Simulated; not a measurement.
**KZn4Ag: a trial structure relaxed**

Aim: relax KZn4Ag from this start, HoCdCu4 type (F-43m, No. 216), and see where it ends.

Program: an electronic-structure code. Level of theory: DFT PBE, scalar-relativistic, plane waves, PAW. These are calculated values, not measurements.

## 1. Starting point

Symmetry: F-43m, No. 216, cubic system. The conventional cell has a = 7.490 Å, b = 7.490 Å, c = 7.490 Å, α = 90.00°, β = 90.00°, γ = 90.00°. Around K (site symmetry -43m) lie 12 Zn at 3.11 Å and 4 Ag at 3.24 Å. Zn (site symmetry 3m) has 6 Zn at 2.63 to 2.66 Å and 3 Ag at 3.10 Å and 3 K at 3.11 Å in its first shell of neighbours. Around Ag (site symmetry -43m) lie 12 Zn at 3.10 Å and 4 K at 3.24 Å.

Coordinates:

```cif
data_structure
_symmetry_space_group_name_H-M 'P 1'
_symmetry_Int_Tables_number 1
_cell_length_a 5.2959
_cell_length_b 5.2959
_cell_length_c 5.2959
_cell_angle_alpha 60.000
_cell_angle_beta 60.000
_cell_angle_gamma 60.000
_cell_volume 105.03
loop_
_atom_site_label
_atom_site_type_symbol
_atom_site_fract_x
_atom_site_fract_y
_atom_site_fract_z
_atom_site_occupancy
K1 K 0.25000 0.25000 0.25000 1
Zn1 Zn 0.62577 0.12269 0.62577 1
Zn2 Zn 0.62577 0.62577 0.12269 1
Zn3 Zn 0.62577 0.62577 0.62577 1
Zn4 Zn 0.12269 0.62577 0.62577 1
Ag1 Ag 0.00000 0.00000 0.00000 1
```

## 2. Quick check of gap, pressure and forces

The input, input.yaml:

```yaml
crystal:
  lattice:
    - [0.0, 3.7447822187, 3.7447822187]
    - [3.7447822187, 0.0, 3.7447822187]
    - [3.7447822187, 3.7447822187, 0.0]
  atoms:
    - { symbol: K, position: [0.25, 0.25, 0.25] }
    - { symbol: Zn, position: [0.62577, 0.12269, 0.62577] }
    - { symbol: Zn, position: [0.62577, 0.62577, 0.12269] }
    - { symbol: Zn, position: [0.62577, 0.62577, 0.62577] }
    - { symbol: Zn, position: [0.12269, 0.62577, 0.62577] }
    - { symbol: Ag, position: [0.0, 0.0, 0.0] }
basis:
  ecutwfc: 420
kpoints:
  mp_grid: { grid: [4, 4, 4] }
hamiltonian:
  xc: pbe
scf:
  occupations: { method: gaussian, width: 0.1 }
  lower_state_search: "off"
output:
  forces: true
  stress: true
  eigenvalues: true
```

Launch:

```sh
$ dft run input.yaml --threads 1 --pin off --max-ram 2560MiB --backend cpu --events-out ev --progress --plain --runs-dir out
```

The program printed (excerpt; [...] marks lines left out):

```text
Warning: RAYON_NUM_THREADS=1 ignored (pool sized by the plan → 1); use --threads N
[...]
Pseudopotentials: kind: paw
Pseudopotential: K, paw, valence charge 9, recommended cutoff 420 eV (normal), K.paw
Pseudopotential: Zn, paw, valence charge 12, recommended cutoff 420 eV (normal), Zn.paw
Pseudopotential: Ag, paw, valence charge 19, recommended cutoff 420 eV (normal), Ag.paw
Functional definition: PBE
[...]
Crystal: 6 atoms, lattice volume = 105.029 Å³
Basis set: ecut = 420 eV, 2085 PW (Γ), exchange–correlation on 72×72×72 points (8 copies of the dense FFT grid, shifted against one another)
Bands: 46, of which v1, the nominal top of the filled ones, is band 38 counted from 1 (37 counted from 0)
Symmetry: 24 space group operations
Space group: F-43m (ITA 216), of the structure as read, at distance tolerance 4.7e-5 Å
k-points: 8 of 64 (time reversal used)
[...]
SCF iter   1: F=—  HF=-22404.040598 eV  |F-HF|=—  |Δ(HF+E_count)|=         —  Δρ=2.43e-3  dr2=1.09e-2  ethr=1.77e-3  ⟨swp⟩=8.4  Hψ=1498  notcnv=0  defer=3
[...]
SCF iter   7: F=-22404.039190 eV  HF=-22404.039191 eV  |F-HF|=5.82e-8  |Δ(HF+E_count)|=   9.60e-8  Δρ=1.05e-5  dr2=9.64e-8  ethr=1.32e-10  ⟨swp⟩=7.9  Hψ=1592  notcnv=0
[...]
SCF converged after 7 iterations
Free energy (F): -22404.039190 eV
[...]
E sigma→0 (E₀):  -22404.034955 eV
Entropy (-TS):   -0.008471 eV (-1.412 meV/atom)
Fermi energy:    11.412726 eV
[...]
--- Forces (eV/Å), atoms counted from 1 ---
  atom   1  K     -0.00000000    -0.00000000    -0.00000000
  atom   2  Zn    -0.10994318     0.10994318    -0.10994318
  atom   3  Zn    -0.10994318    -0.10994318     0.10994318
  atom   4  Zn     0.10994318     0.10994318     0.10994318
  atom   5  Zn     0.10994318    -0.10994318    -0.10994318
  atom   6  Ag     0.00000000     0.00000000    -0.00000000
[...]
--- Stress (GPa, compression-positive) ---
        4.368338      -0.000000      -0.000000
       -0.000000       4.368338       0.000000
       -0.000000       0.000000       4.368338
  P = ⅓ Tr σ = 4.3683 GPa (43.683 kbar)
--- Band table (eV; the first three rows and the last of 8) ---
[...]
```

Wall time 7.2 s (1 thread of Arm Neoverse V1, shared host); peak memory 0.33 GiB.

From the probe: pressure 4.4 GPa, largest force 0.19 eV/Å, gap on this mesh none (metal). Stress or forces are large, so a loose relaxation on a coarse mesh comes first.

## 3. Rough relaxation on the coarse mesh

Changes to input.yaml since step 2:

```diff
@@ -25 +25,6 @@
   eigenvalues: true
+relax:
+  adjacent_minimum: "off"
+  f_tol: 0.04
+  max_steps: 70
+  cell: { stress_tol: 0.4 }
```

Launch:

```sh
$ dft run input.yaml --threads 1 --pin off --max-ram 2560MiB --backend cpu --events-out ev --progress --plain --runs-dir out
```

The program printed:

```text
Warning: RAYON_NUM_THREADS=1 ignored (pool sized by the plan → 1); use --threads N
Engine: dft, aarch64-unknown-linux-gnu
[... 5 set-up lines as earlier in the session ...]
  parameter kappa = 0.804
  parameter beta = 0.06672455060314922
  exchange = pbe_x(kappa = kappa, mu = beta*pi^2/3)
  correlation = pbe_c(beta = beta)
Crystal: 6 atoms, lattice volume = 105.029 Å³
Basis set: ecut = 420 eV, 2085 PW (Γ), exchange–correlation on 72×72×72 points (8 copies of the dense FFT grid, shifted against one another)
Bands: 46, of which v1, the nominal top of the filled ones, is band 38 counted from 1 (37 counted from 0)
[... 2 set-up lines as earlier in the session ...]
k-points: 8 of 64 (time reversal used)
Non-local potential: K, projectors of the file, l = 0: 3, l = 1: 2, l = 2: 2
Non-local potential: Zn, projectors of the file, l = 0: 2, l = 1: 2, l = 2: 3, l = 3: 1
Non-local potential: Ag, projectors of the file, l = 0: 3, l = 1: 2, l = 2: 2, l = 3: 1
PAW form: soft (Blöchl's): semilocal exchange-correlation on the pseudo side does not see the compensation charge
PAW one-centre angular grid: K, 110 points (default); XC on 64 Gauss nodes
PAW one-centre angular grid: Zn, 590 points (default); XC on 64 Gauss nodes
PAW one-centre angular grid: Ag, 590 points (default); XC on 64 Gauss nodes
Initial density: superposition of atomic densities (neutral atoms: chi_scale 0, normalization atom), corrected by the library's trained network
Initial wavefunctions: pseudopotential atomic-orbital guess
Functional: x = pbe(κ = 0.804, μ = 0.2195149727645171), c = pbe(β = 0.06672455060314922)
SCF iter   1: F=—  HF=-22404.040598 eV  |F-HF|=—  |Δ(HF+E_count)|=         —  Δρ=2.43e-3  dr2=1.09e-2  ethr=1.77e-3  ⟨swp⟩=8.4  Hψ=1498  notcnv=0  defer=3
preconditioner: auto → Resta (q_TF=auto, 2.585 Å⁻¹)  ε∞=7.9  [insulator: Δε(μ)=0.720 eV  Ē_g=11.409 eV  σ=0.100 eV  W_gap=0.59  n_scr=26 (ndim 8)  ℏωp=29.9 eV  f_vac=0.000  D(μ)=1.63/eV (n_scr^D=8)  ε∞_Penn≈7.9]
SCF iter   2: F=—  HF=-22404.039936 eV  |F-HF|=—  |Δ(HF+E_count)|=   6.62e-4  Δρ=1.02e-3  dr2=2.32e-3  ethr=1.43e-5  ⟨swp⟩=2.1  Hψ=653  notcnv=0  defer=2
SCF iter   3: F=—  HF=-22404.039442 eV  |F-HF|=—  |Δ(HF+E_count)|=   4.94e-4  Δρ=7.24e-4  dr2=8.45e-4  ethr=3.05e-6  ⟨swp⟩=2.0  Hψ=590  notcnv=0  defer=2
SCF iter   4: F=—  HF=-22404.039211 eV  |F-HF|=—  |Δ(HF+E_count)|=   2.31e-4  Δρ=2.93e-4  dr2=8.48e-5  ethr=1.11e-6  ⟨swp⟩=2.0  Hψ=590  notcnv=0  defer=2
SCF iter   5: F=—  HF=-22404.039194 eV  |F-HF|=—  |Δ(HF+E_count)|=   1.74e-5  Δρ=1.25e-4  dr2=1.78e-5  ethr=1.12e-7  ⟨swp⟩=2.1  Hψ=584  notcnv=0  defer=2
SCF iter   6: F=—  HF=-22404.039190 eV  |F-HF|=—  |Δ(HF+E_count)|=   3.17e-6  Δρ=2.50e-5  dr2=5.91e-7  ethr=2.35e-8  ⟨swp⟩=2.0  Hψ=610  notcnv=0  defer=2
SCF iter   7: F=-22404.039190 eV  HF=-22404.039191 eV  |F-HF|=5.83e-8  |Δ(HF+E_count)|=   9.60e-8  Δρ=1.05e-5  dr2=9.64e-8  ethr=1.32e-10  ⟨swp⟩=8.9  Hψ=1682  notcnv=0
SCF 1 converged in 7 iterations: F = -22404.039190 eV  dr2 = 9.64e-8
relax step   1: F+E_penalty+E_count = -22404.03919049 eV  Δ(F+E_penalty+E_count) = +0.000e0 eV  max|allowed force component| = 1.099e-1 eV/Å  Δτ_max = 0.0000 Å  P = +4.368 GPa  Ω = 105.029 Å³  (7 SCF iters, dr2 threshold 1.00e-7 eV, accepted)
Crystal: 6 atoms, lattice volume = 111.377 Å³
Basis set: ecut = 420 eV, 2109 PW (Γ), exchange–correlation on 72×72×72 points (8 copies of the dense FFT grid, shifted against one another)
Initial density: handed on by an earlier stage of this run
Initial wavefunctions: those handed on with the density
iter 1 solved again at ethr=7.49e-5 eV; its pass at ethr=3.10e-3 eV (dr2=5.69e-2 eV) is discarded
SCF iter   1: F=—  HF=-22404.165064 eV  |F-HF|=—  |Δ(HF+E_count)|=         —  Δρ=6.74e-3  dr2=6.01e-2  ethr=7.49e-5  ⟨swp⟩=1.6  Hψ=1812  notcnv=0
preconditioner: auto → Resta (q_TF=auto, 2.560 Å⁻¹)  ε∞=8.4  [insulator: Δε(μ)=0.758 eV  Ē_g=10.531 eV  σ=0.100 eV  W_gap=0.78  n_scr=26 (ndim 8)  ℏωp=28.6 eV  f_vac=0.000  D(μ)=2.29/eV (n_scr^D=14)  ε∞_Penn≈8.4]
SCF iter   2: F=—  HF=-22404.150466 eV  |F-HF|=—  |Δ(HF+E_count)|=   1.46e-2  Δρ=1.88e-3  dr2=3.56e-3  ethr=7.49e-5  ⟨swp⟩=2.0  Hψ=589  notcnv=0
SCF iter   3: F=—  HF=-22404.148838 eV  |F-HF|=—  |Δ(HF+E_count)|=   1.63e-3  Δρ=1.43e-3  dr2=2.24e-3  ethr=4.69e-6  ⟨swp⟩=2.0  Hψ=600  notcnv=0
SCF iter   4: F=—  HF=-22404.148236 eV  |F-HF|=—  |Δ(HF+E_count)|=   6.02e-4  Δρ=5.81e-4  dr2=2.96e-4  ethr=2.95e-6  ⟨swp⟩=2.0  Hψ=595  notcnv=0
SCF iter   5: F=—  HF=-22404.148143 eV  |F-HF|=—  |Δ(HF+E_count)|=   9.25e-5  Δρ=2.39e-4  dr2=4.11e-5  ethr=3.90e-7  ⟨swp⟩=2.0  Hψ=629  notcnv=0
SCF iter   6: F=—  HF=-22404.148151 eV  |F-HF|=—  |Δ(HF+E_count)|=   7.43e-6  Δρ=2.85e-5  dr2=1.59e-6  ethr=5.41e-8  ⟨swp⟩=2.1  Hψ=646  notcnv=0
SCF iter   7: F=-22404.148151 eV  HF=-22404.148151 eV  |F-HF|=9.80e-8  |Δ(HF+E_count)|=   4.72e-8  Δρ=1.40e-5  dr2=2.27e-7  ethr=7.89e-10  ⟨swp⟩=7.5  Hψ=1672  notcnv=0
SCF 2 converged in 7 iterations: F = -22404.148151 eV  dr2 = 2.27e-7
relax step   2: F+E_penalty+E_count = -22404.14815079 eV  Δ(F+E_penalty+E_count) = -1.090e-1 eV  max|allowed force component| = 2.985e-2 eV/Å  Δτ_max = 0.0105 Å  P = +1.200 GPa  Ω = 111.377 Å³  energy of the carried Pulay correction = -2.464e-3 eV  (7 SCF iters, dr2 threshold 6.00e-7 eV, accepted)
Crystal: 6 atoms, lattice volume = 113.986 Å³
Basis set: ecut = 420 eV, 2229 PW (Γ), exchange–correlation on 72×72×72 points (8 copies of the dense FFT grid, shifted against one another)
iter 1 solved again at ethr=1.13e-5 eV; its pass at ethr=3.10e-3 eV (dr2=8.61e-3 eV) is discarded
SCF iter   1: F=—  HF=-22404.161389 eV  |F-HF|=—  |Δ(HF+E_count)|=         —  Δρ=2.53e-3  dr2=8.83e-3  ethr=1.13e-5  ⟨swp⟩=2.0  Hψ=1840  notcnv=0
preconditioner: auto → Resta (q_TF=auto, 2.550 Å⁻¹)  ε∞=8.4  [insulator: Δε(μ)=0.769 eV  Ē_g=10.386 eV  σ=0.100 eV  W_gap=0.85  n_scr=26 (ndim 8)  ℏωp=28.3 eV  f_vac=0.000  D(μ)=2.43/eV (n_scr^D=14)  ε∞_Penn≈8.4]
SCF iter   2: F=—  HF=-22404.159282 eV  |F-HF|=—  |Δ(HF+E_count)|=   2.11e-3  Δρ=7.09e-4  dr2=5.40e-4  ethr=1.13e-5  ⟨swp⟩=2.0  Hψ=586  notcnv=0
SCF iter   3: F=—  HF=-22404.159048 eV  |F-HF|=—  |Δ(HF+E_count)|=   2.34e-4  Δρ=5.22e-4  dr2=3.30e-4  ethr=7.11e-7  ⟨swp⟩=2.0  Hψ=608  notcnv=0
SCF iter   4: F=—  HF=-22404.158959 eV  |F-HF|=—  |Δ(HF+E_count)|=   8.87e-5  Δρ=2.31e-4  dr2=4.82e-5  ethr=4.34e-7  ⟨swp⟩=2.0  Hψ=606  notcnv=0
SCF iter   5: F=—  HF=-22404.158945 eV  |F-HF|=—  |Δ(HF+E_count)|=   1.36e-5  Δρ=9.00e-5  dr2=7.00e-6  ethr=6.34e-8  ⟨swp⟩=2.0  Hψ=609  notcnv=0
SCF iter   6: F=-22404.158946 eV  HF=-22404.158946 eV  |F-HF|=7.90e-8  |Δ(HF+E_count)|=   4.54e-7  Δρ=1.17e-5  dr2=2.59e-7  ethr=7.89e-10  ⟨swp⟩=5.4  Hψ=1903  notcnv=0
SCF 3 converged in 6 iterations: F = -22404.158946 eV  dr2 = 2.59e-7
relax step   3: F+E_penalty+E_count = -22404.15894576 eV  Δ(F+E_penalty+E_count) = -1.079e-2 eV  max|allowed force component| = 8.308e-3 eV/Å  Δτ_max = 0.0040 Å  P = +0.208 GPa  Ω = 113.986 Å³  energy of the carried Pulay correction = -3.435e-3 eV  (6 SCF iters, dr2 threshold 6.00e-7 eV, accepted)
Basis set: ecut = 420 eV, 2229 PW (Γ), exchange–correlation on 80×80×80 points (8 copies of the dense FFT grid, shifted against one another)
Initial wavefunctions: pseudopotential atomic-orbital guess (no wavefunctions were taken with the density)
iter 1 solved again at ethr=6.89e-8 eV; its pass at ethr=3.10e-3 eV (dr2=5.24e-5 eV) is discarded
SCF iter   1: F=—  HF=-22404.158225 eV  |F-HF|=—  |Δ(HF+E_count)|=         —  Δρ=7.61e-4  dr2=1.86e-5  ethr=6.89e-8  ⟨swp⟩=3.0  Hψ=2527  notcnv=0
preconditioner: auto → Resta (q_TF=auto, 2.550 Å⁻¹)  ε∞=8.4  [insulator: Δε(μ)=0.768 eV  Ē_g=10.356 eV  σ=0.100 eV  W_gap=0.85  n_scr=26 (ndim 8)  ℏωp=28.3 eV  f_vac=0.000  D(μ)=2.43/eV (n_scr^D=14)  ε∞_Penn≈8.4]
SCF iter   2: F=—  HF=-22404.161281 eV  |F-HF|=—  |Δ(HF+E_count)|=   3.06e-3  Δρ=4.11e-4  dr2=1.69e-5  ethr=2.45e-8  ⟨swp⟩=2.0  Hψ=608  notcnv=0
SCF iter   3: F=—  HF=-22404.162145 eV  |F-HF|=—  |Δ(HF+E_count)|=   8.64e-4  Δρ=1.51e-4  dr2=8.04e-7  ethr=2.23e-8  ⟨swp⟩=2.0  Hψ=599  notcnv=0
SCF iter   4: F=—  HF=-22404.162304 eV  |F-HF|=—  |Δ(HF+E_count)|=   1.59e-4  Δρ=8.99e-6  dr2=4.85e-8  ethr=1.06e-9  ⟨swp⟩=2.0  Hψ=609  notcnv=0
SCF iter   5: F=—  HF=-22404.162304 eV  |F-HF|=—  |Δ(HF+E_count)|=   3.25e-7  Δρ=4.27e-6  dr2=1.35e-8  ethr=6.38e-11  ⟨swp⟩=2.0  Hψ=664  notcnv=0
SCF iter   6: F=-22404.162304 eV  HF=-22404.162304 eV  |F-HF|=2.62e-8  |Δ(HF+E_count)|=   8.91e-9  Δρ=2.60e-6  dr2=3.04e-9  ethr=5.05e-12  ⟨swp⟩=4.2  Hψ=1324  notcnv=0
SCF 4 converged in 6 iterations: F = -22404.162304 eV  dr2 = 3.04e-9
relax step   4: F+E_penalty+E_count = -22404.16230413 eV  Δ(F+E_penalty+E_count) = -3.358e-3 eV  max|allowed force component| = 8.441e-3 eV/Å  Δτ_max = 0.0000 Å  P = +0.209 GPa  Ω = 113.986 Å³  stress off target by 2.09e-1 GPa  SCF on the basis re-selected at this cell (its energy is not comparable with the rows above)  (6 SCF iters)
basis re-selected at this cell: Δ(F+E_penalty+E_count) = -3.358e-3 eV, ΔP = +0.001 GPa vs the last step (what re-selecting the basis moved, of the pressure what is left beyond the Pulay correction that the steps carried, after the strain that the cell walked since its last selection, with what the two solves' SCF thresholds leave and, on support functions, any second-order correction that the steps lacked; it is no measure of the basis error at this ecutwfc). The dense FFT grid was sized anew with the basis: this SCF ran on 40×40×40 points, the steps before it on 36×36×36, so part of this shift can come from that change (see relax.cell in the input reference). This SCF's stress stands 2.09e-1 GPa from its target on what of the cell is left free (relax.cell.stress_tol is 4.00e-1 GPa) and its largest allowed force component is 8.44e-3 eV/Å (relax.f_tol is 4.00e-2 eV/Å): within both
SCF converged after 6 iterations
Free energy (F): -22404.162304 eV
Harris-Foulkes:  -22404.162304 eV  (|F-HF|=2.62e-8)
Internal energy: -22404.150169 eV  (E = F + TS)
E sigma→0 (E₀):  -22404.156237 eV
Entropy (-TS):   -0.012135 eV (-2.023 meV/atom)
Fermi energy:    10.266163 eV
--- Per-component energies (eV) ---
  E_band       = -285.696535
  E_kinetic    = 1304.722942
  E_local      = -9963.083752  (includes V_loc(G=0)·N_el)
  E_nonlocal   = 2535.614429
  E_hartree    = 4226.567046
  E_xc         = -869.256434
  E_vxc        = -607.790228  (∫ρ·V_xc dr)
  E_paw        = -11983.483420  (= ΣΔE_a)
  E_vpaw       = -2008.297542  (= ΣTr[D̂ρ^β])
  E_aug_tail   = -0.001185  (compensation charges beyond the density's cutoff)
  E_ewald      = -7655.229796
  E_smearing   = -0.012135  (= −TS)
  E_closure    = 0.000000  (closes the sum)
  Σ components = -22404.162304   (vs F -22404.162304, Δ=0.00e0)
--- Forces (eV/Å), atoms counted from 1 ---
  atom   1  K     -0.00000000    -0.00000000    -0.00000000
  atom   2  Zn    -0.00844116     0.00844116    -0.00844116
  atom   3  Zn    -0.00844116    -0.00844116     0.00844116
  atom   4  Zn     0.00844116     0.00844116     0.00844116
  atom   5  Zn     0.00844116    -0.00844116    -0.00844116
  atom   6  Ag     0.00000000     0.00000000     0.00000000
  max |Σ_I F_I| component: 3.76e-17 eV/Å
--- Stress (GPa, compression-positive) ---
        0.209313      -0.000000      -0.000000
       -0.000000       0.209313       0.000000
       -0.000000       0.000000       0.209313
  P = ⅓ Tr σ = 0.2093 GPa (2.093 kbar)
--- Band table (eV; the first three rows and the last of 8) ---
  k-point 0: bands = ["-82.2117", "-45.6849", "-45.6849", "-45.6849", "-20.4117", "-4.0625", "-4.0625", "-4.0625", "1.0226", "1.9714", "1.9714", "1.9714", "2.1415", "2.1415", "2.2089", "2.3402", "2.3402", "2.3402", "2.7141", "2.7141", "2.7141", "2.7441", "2.7441", "2.7898", "2.7898", "2.7898", "3.0777", "3.0777", "3.0777", "5.3210", "5.3210", "5.3720", "5.3720", "5.3720", "7.8360", "9.1721", "9.1721", "9.1721", "10.3837", "10.3837", "10.3837", "11.3328", "11.6989", "11.6989", "15.2393", "15.2393"]
  k-point 1: bands = ["-82.2117", "-45.6849", "-45.6849", "-45.6849", "-20.4111", "-4.0926", "-4.0637", "-4.0637", "1.3138", "2.0132", "2.0437", "2.0437", "2.2004", "2.2004", "2.3108", "2.3795", "2.3795", "2.5170", "2.6543", "2.6543", "2.6666", "2.7117", "2.7311", "2.7311", "2.7831", "2.7831", "2.9232", "2.9232", "3.0777", "5.1863", "5.3157", "5.3157", "5.4106", "5.4106", "6.2879", "8.3706", "8.9306", "8.9306", "10.3717", "10.3717", "11.7583", "12.4187", "12.4187", "13.4205", "14.8175", "15.6535"]
  k-point 2: bands = ["-82.2117", "-45.6850", "-45.6849", "-45.6849", "-20.4106", "-4.1207", "-4.0649", "-4.0649", "1.5954", "2.0938", "2.0938", "2.1203", "2.2961", "2.3692", "2.3692", "2.4511", "2.4717", "2.4717", "2.5526", "2.5526", "2.6206", "2.6206", "2.7093", "2.7678", "2.7678", "2.7778", "2.7778", "3.0777", "3.3455", "4.1126", "5.3034", "5.3034", "5.4555", "5.4555", "5.6701", "8.0194", "8.7340", "8.7340", "10.3700", "10.3700", "12.1108", "13.5064", "13.5064", "15.1344", "15.3328", "15.3328"]
  k-point 7: bands = ["-82.2117", "-45.6849", "-45.6849", "-45.6849", "-20.4102", "-4.0988", "-4.0892", "-4.0776", "1.9588", "2.0658", "2.1535", "2.1683", "2.3137", "2.3248", "2.3428", "2.3631", "2.4510", "2.5136", "2.5371", "2.5637", "2.5802", "2.5895", "2.6835", "2.6952", "2.7706", "2.7756", "2.8182", "2.8284", "3.7616", "4.0888", "5.3576", "5.4491", "5.5061", "5.7947", "5.8989", "6.2239", "6.6934", "10.3384", "10.6443", "11.2147", "11.8906", "14.2677", "14.9888", "15.0884", "15.2154", "15.3062"]
--- Relaxed structure (3 steps of the walk, 3 accepted, 1 SCFs on fresh bases) ---
  F+E_penalty+E_count = -22404.16230413 eV   max|allowed force component| = 8.441e-3 eV/Å   (the final SCF, on the basis selected at the relaxed cell)
  cell:  # Å, volume = 113.9857 Å³
    - [-1.4267041692107653e-33, 3.8483406963793407, 3.8483406963793407]
    - [3.8483406963793407, 4.432973668619163e-33, 3.8483406963793407]
    - [3.8483406963793407, 3.8483406963793407, 3.8215290246716924e-33]
  atoms:
    - { symbol: K, position: [0.25, 0.25, 0.25] }
    - { symbol: Zn, position: [0.626890713767693, 0.11932785869692075, 0.626890713767693] }
    - { symbol: Zn, position: [0.626890713767693, 0.626890713767693, 0.11932785869692075] }
    - { symbol: Zn, position: [0.626890713767693, 0.626890713767693, 0.626890713767693] }
    - { symbol: Zn, position: [0.11932785869692075, 0.626890713767693, 0.626890713767693] }
    - { symbol: Ag, position: [-9.650780821302253e-20, -1.9301561642604033e-20, 1.5441249314083554e-19] }
```

Run time: 24 s. Hardware: 1 thread of Arm Neoverse V1, shared host; peak memory 0.36 GiB.

The steps of the relaxation:

```csv
step,energy from step 1 (eV/cell),largest force component (eV/Å),pressure (GPa),volume (Å³)
1,0.0000,0.1099,4.37,105.03
2,-0.1090,0.0299,1.20,111.38
3,-0.1198,0.0083,0.21,113.99
4,-0.1231,0.0084,0.21,113.99
```

Step 1 is the start. Step 4 repeats the geometry before it on a plane-wave basis chosen anew for that cell, so its energy need not be comparable with the rows above.

Lengths and angles in the start's conventional setting:

|  | before | after | change |
| --- | --- | --- | --- |
| a (Å) | 7.490 | 7.697 | +2.8 % |
| b (Å) | 7.490 | 7.697 | +2.8 % |
| c (Å) | 7.490 | 7.697 | +2.8 % |
| volume (Å³/atom) | 17.50 | 19.00 | +8.5 % |
| shortest distance (Å) | 2.632 | 2.680 | +1.8 % |
| space group (0.01 Å) | F-43m | F-43m | same |

Forces and stress were held to the start's 24 operations: a distortion of lower symmetry was not tested.

(Continued in part 2 of 2.)
